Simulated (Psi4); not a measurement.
**Si3NH9 (trisilylamine): PBE0/cc-pVDZ**

What is the vertical ionisation energy of Si3NH9 (trisilylamine) at PBE0/cc-pVDZ? 

Program for the calculation: Psi4 1.11.

4 further runs of the same task are left out: 4 set aside as unsound or not needed. Runs told in other sessions of the task aren't counted.

### 1 Starting point

Si3NH9 has 13 atoms, charge 0, and is taken as a singlet. SMILES: `[SiH3]N([SiH3])[SiH3]`. Geometry: relaxed at PBE0-D4/def2-TZVP.

Bond lengths: Si1–N2 1.735 Å, N2–Si3 1.735 Å, N2–Si4 1.735 Å, Si1–H5 1.488 Å, Si1–H6 1.487 Å, Si1–H7 1.487 Å, Si3–H8 1.487 Å, Si3–H9 1.487 Å, Si3–H10 1.488 Å, Si4–H11 1.487 Å, Si4–H12 1.488 Å, Si4–H13 1.487 Å. Some angles: Si1–N2–Si3 120.0°, Si1–N2–Si4 120.0°, Si3–N2–Si4 120.0°, N2–Si1–H5 107.2°, N2–Si1–H6 111.4°, N2–Si1–H7 111.4°, N2–Si3–H8 111.4°, N2–Si3–H9 111.4°, N2–Si3–H10 107.2°, N2–Si4–H11 111.4°.

### 2 The energy at PBE0/cc-pVDZ

The input, calc.dat:

```
memory 1600 mb

molecule {
  0 1
  Si    -0.98161824     2.72258512    -1.54173306
  N     -0.00130391    -0.00017008     0.00066140
  Si     1.48317045     0.21176271     2.91694345
  Si    -0.50189236    -2.93457460    -1.37471906
  H     -2.16961346     1.92614115    -3.96220766
  H     -2.85868320     4.14930945    -0.01358713
  H      1.18268510     4.42859207    -2.08888436
  H      0.03811578    -1.14834877     4.90593689
  H      4.07825574    -0.86139386     2.82865545
  H      1.63038011     2.94013039     3.57951923
  H     -3.23857484    -3.42707502    -1.77689058
  H      0.53972468    -4.86625264     0.38257505
  H      0.79933525    -3.14070592    -3.85630741
  units au
  symmetry c1
}

set basis cc-pVDZ
set puream true
set scf_type pk
set dft_radial_points 150
set dft_spherical_points 974

energy_value, wavefunction = energy('pbe0', return_wfn=True)
```

Launch:

```console
$ psi4 -i calc.dat -o calc.out -n 1
```

calc.out:

```text
Psi4 1.11 release

   => Loading Basis Set <=

    Name: CC-PVDZ
    Role: ORBITAL
    Keyword: BASIS

         ---------------------------------------------------------
                                   SCF
                              RKS Reference
                        1 Threads,   1525 MiB Core
         ---------------------------------------------------------

  ==> Geometry <==

    Molecular point group: c1
    Full point group: C1

    Geometry (in Bohr), charge = 0, multiplicity = 1:

       Center              X                  Y                   Z               Mass
    ------------   -----------------  -----------------  -----------------  -----------------
         SI          -0.981373976657     2.722662930114    -1.541936862136    27.976926534650
         N           -0.001059646657    -0.000092269886     0.000457597864    14.003074004430
         SI           1.483414713343     0.211840520114     2.916739647864    27.976926534650
         SI          -0.501648096657    -2.934496789886    -1.374922862136    27.976926534650
         H           -2.169369196657     1.926218960114    -3.962411462136     1.007825032230
         H           -2.858438936657     4.149387260114    -0.013790932136     1.007825032230
         H            1.182929363343     4.428669880114    -2.089088162136     1.007825032230
         H            0.038360043343    -1.148270959886     4.905733087864     1.007825032230
         H            4.078500003343    -0.861316049886     2.828451647864     1.007825032230
         H            1.630624373343     2.940208200114     3.579315427864     1.007825032230
         H           -3.238330576657    -3.426997209886    -1.777094382136     1.007825032230
         H            0.539968943343    -4.866174829886     0.382371247864     1.007825032230
         H            0.799579513343    -3.140628109886    -3.856511212136     1.007825032230

  Running in c1 symmetry.

  Rotational constants: A =      0.10378  B =      0.10377  C =      0.05485 [cm^-1]
  Rotational constants: A =   3111.11123  B =   3110.82941  C =   1644.24848 [MHz]
  Nuclear repulsion =  292.486262596805659

  Charge       = 0
  Multiplicity = 1
  Electrons    = 58
  Nalpha       = 29
  Nbeta        = 29

  ==> Algorithm <==

  SCF Algorithm Type is PK.
  DIIS enabled.
  MOM disabled.
  Fractional occupation disabled.
  Guess Type is SAD.
  Energy threshold   = 1.00e-06
  Density threshold  = 1.00e-06
  Integral threshold = 1.00e-12

  ==> Primary Basis <==

  Basis Set: CC-PVDZ
    Blend: CC-PVDZ
    Number of shells: 57
    Number of basis functions: 113
    Number of Cartesian functions: 117
    Spherical Harmonics?: true
    Max angular momentum: 2

  ==> DFT Potential <==

   => LibXC <=

    Version 7.1.2

   => Composite Functional: PBE0 <=

    PBE0 Hyb-GGA Exchange-Correlation Functional

    Deriv               =              1
    GGA                 =           TRUE
    Meta                =          FALSE

    Exchange Hybrid     =           TRUE
    MP2 Hybrid          =          FALSE

   => Exchange Functionals <=

    0.7500   Perdew, Burke & Ernzerhof

   => Exact (HF) Exchange <=

    0.2500               HF

   => Correlation Functionals <=

    1.0000   Perdew, Burke & Ernzerhof

   => LibXC Density Thresholds  <==

    XC_HYB_GGA_XC_PBEH:  1.00E-15

   => Molecular Quadrature <=

    Radial Scheme          =       TREUTLER
    Pruning Scheme         =           NONE
    Nuclear Scheme         =       TREUTLER

    Blocking Scheme        =         OCTREE
    BS radius alpha        =              1
    Pruning alpha          =              1
    Radial Points          =            150
    Spherical Points       =            974
    Total Points           =        1774633
    Total Blocks           =          11677
    Max Points             =            256
    Max Functions          =            113
    Weights Tolerance      =       1.00E-15

  ==> Integral Setup <==

  Using in-core PK algorithm.
   Calculation information:
      Number of atoms:                  13
      Number of AO shells:              57
      Number of primitives:            217
      Number of atomic orbitals:       117
      Number of basis functions:       113

      Integral cutoff                 1.00e-12
      Number of threads:                 1

  Performing in-core PK
  Using 41492922 doubles for integral storage.
  We computed 1300941 shell quartets total.
  Whereas there are 1367031 unique shell quartets.

  ==> DiskJK: Disk-Based J/K Matrices <==

    J tasked:                  Yes
    K tasked:                  Yes
    wK tasked:                  No
    Memory [MiB]:             1029
    Schwarz Cutoff:          1E-12

  Cached 2.3% of DFT collocation blocks in 0.112 [GiB].

  Minimum eigenvalue in the overlap matrix is 9.5753790116E-03.
  Reciprocal condition number of the overlap matrix is 1.9151388202E-03.
    Using symmetric orthogonalization.

  ==> Pre-Iterations <==

  SCF Guess: Superposition of Atomic Densities via on-the-fly atomic UHF (no occupation information).

   -------------------------
    Irrep   Nso     Nmo
   -------------------------
     A        113     113
   -------------------------
    Total     113     113
   -------------------------

  ==> Iterations <==

                        Total Energy        Delta E     RMS |[F,P]|

   @RKS iter SAD:  -927.78572544946098   -9.27786e+02   0.00000e+00
   @RKS iter   1:  -927.98806758926946   -2.02342e-01   6.24175e-03 DIIS/ADIIS
   @RKS iter   2:  -927.51450355379154    4.73564e-01   1.02294e-02 DIIS/ADIIS
   @RKS iter   3:  -928.22020395124036   -7.05700e-01   5.56716e-04 DIIS/ADIIS
   @RKS iter   4:  -928.22241932735722   -2.21538e-03   1.21963e-04 DIIS/ADIIS
   @RKS iter   5:  -928.22255283905577   -1.33512e-04   1.95200e-05 DIIS
   @RKS iter   6:  -928.22255657765766   -3.73860e-06   2.67347e-06 DIIS
   @RKS iter   7:  -928.22255665986847   -8.22108e-08   2.42818e-07 DIIS
  Energy and wave function converged.

  ==> Post-Iterations <==

   Electrons on quadrature grid:
      Ntotal   =   58.0000001995 ; deviation = 1.995e-07

    Orbital Energies [Eh]
    ---------------------

    Doubly Occupied:

       1A    -66.283522     2A    -66.283518     3A    -66.283511
       4A    -14.379436     5A     -5.352877     6A     -5.352872
       7A     -5.352859     8A     -3.687726     9A     -3.687712
      10A     -3.687707    11A     -3.686248    12A     -3.686243
      13A     -3.686232    14A     -3.685729    15A     -3.685724
      16A     -3.685720    17A     -0.872113    18A     -0.579413
      19A     -0.579406    20A     -0.514209    21A     -0.419291
      22A     -0.419283    23A     -0.407558    24A     -0.357018
      25A     -0.356993    26A     -0.352178    27A     -0.352168
      28A     -0.343756    29A     -0.274597

    Virtual:

      30A     -0.001282    31A      0.058099    32A      0.058482
      33A      0.058513    34A      0.059727    35A      0.059755
      36A      0.076022    37A      0.076029    38A      0.083523
      39A      0.118881    40A      0.129146    41A      0.129173
      42A      0.255408    43A      0.255721    44A      0.255748
      45A      0.283600    46A      0.283614    47A      0.300236
      48A      0.300569    49A      0.300585    50A      0.330542
      51A      0.370944    52A      0.370953    53A      0.380963
      54A      0.380985    55A      0.393947    56A      0.405062
      57A      0.438873    58A      0.469516    59A      0.469533
      60A      0.489500    61A      0.489516    62A      0.533081
      63A      0.546517    64A      0.586819    65A      0.586847
      66A      0.587028    67A      0.646947    68A      0.646956
      69A      0.822914    70A      0.850153    71A      0.850179
      72A      0.863928    73A      0.885403    74A      0.885459
      75A      0.938217    76A      0.938265    77A      0.953420
      78A      1.004118    79A      1.178394    80A      1.178429
      81A      1.239344    82A      1.240490    83A      1.240510
      84A      1.313433    85A      1.342721    86A      1.342750
      87A      1.392274    88A      1.490834    89A      1.490912
      90A      1.497361    91A      1.584051    92A      1.584137
      93A      1.599839    94A      1.599895    95A      1.625282
      96A      1.687586    97A      1.688006    98A      1.746575
      99A      1.746663   100A      1.879880   101A      1.892448
     102A      1.892472   103A      1.938502   104A      1.938578
     105A      1.990880   106A      2.032359   107A      2.032395
     108A      2.039670   109A      2.066594   110A      2.066631
     111A      2.308042   112A      2.308071   113A      2.365886

    Final Occupation by Irrep:
              A
    DOCC [    29 ]
    NA   [    29 ]
    NB   [    29 ]

  @RKS Final Energy:  -928.22255665986847

   => Energetics <=

    Nuclear Repulsion Energy =            292.4862625968056591
    One-Electron Energy =               -1865.8885697031003019
    Two-Electron Energy =                 700.1071934996059554
    DFT Exchange-Correlation Energy =     -54.9274430531796654
    Empirical Dispersion Energy =           0.0000000000000000
    VV10 Nonlocal Energy =                  0.0000000000000000
    Total Energy =                       -928.2225566598684736

Computation Completed

Properties will be evaluated at   0.000000,   0.000000,   0.000000 [a0]

Properties computed using the SCF density matrix

 Multipole Moments:

 ------------------------------------------------------------------------------------
     Multipole            Electronic (a.u.)      Nuclear  (a.u.)        Total (a.u.)
 ------------------------------------------------------------------------------------

 L = 1.  Multiply by 2.5417464519 to convert [e a0] to [Debye]
 Dipole X            :         -0.0016700            0.0019030            0.0002330
 Dipole Y            :         -0.0006541            0.0005445           -0.0001096
 Dipole Z            :          0.0017452           -0.0015026            0.0002425
 Magnitude           :                                                    0.0003537

 ------------------------------------------------------------------------------------

	total time  =        120 seconds =       2.00 minutes

    Psi4 run time: 0:01:59.65
```

Run time: 2 min. Hardware: 1 thread of Intel Xeon at 2.60GHz (Ice Lake), shared host; peak memory 0.89 GiB.

(Part 1 of 2 ends here.)
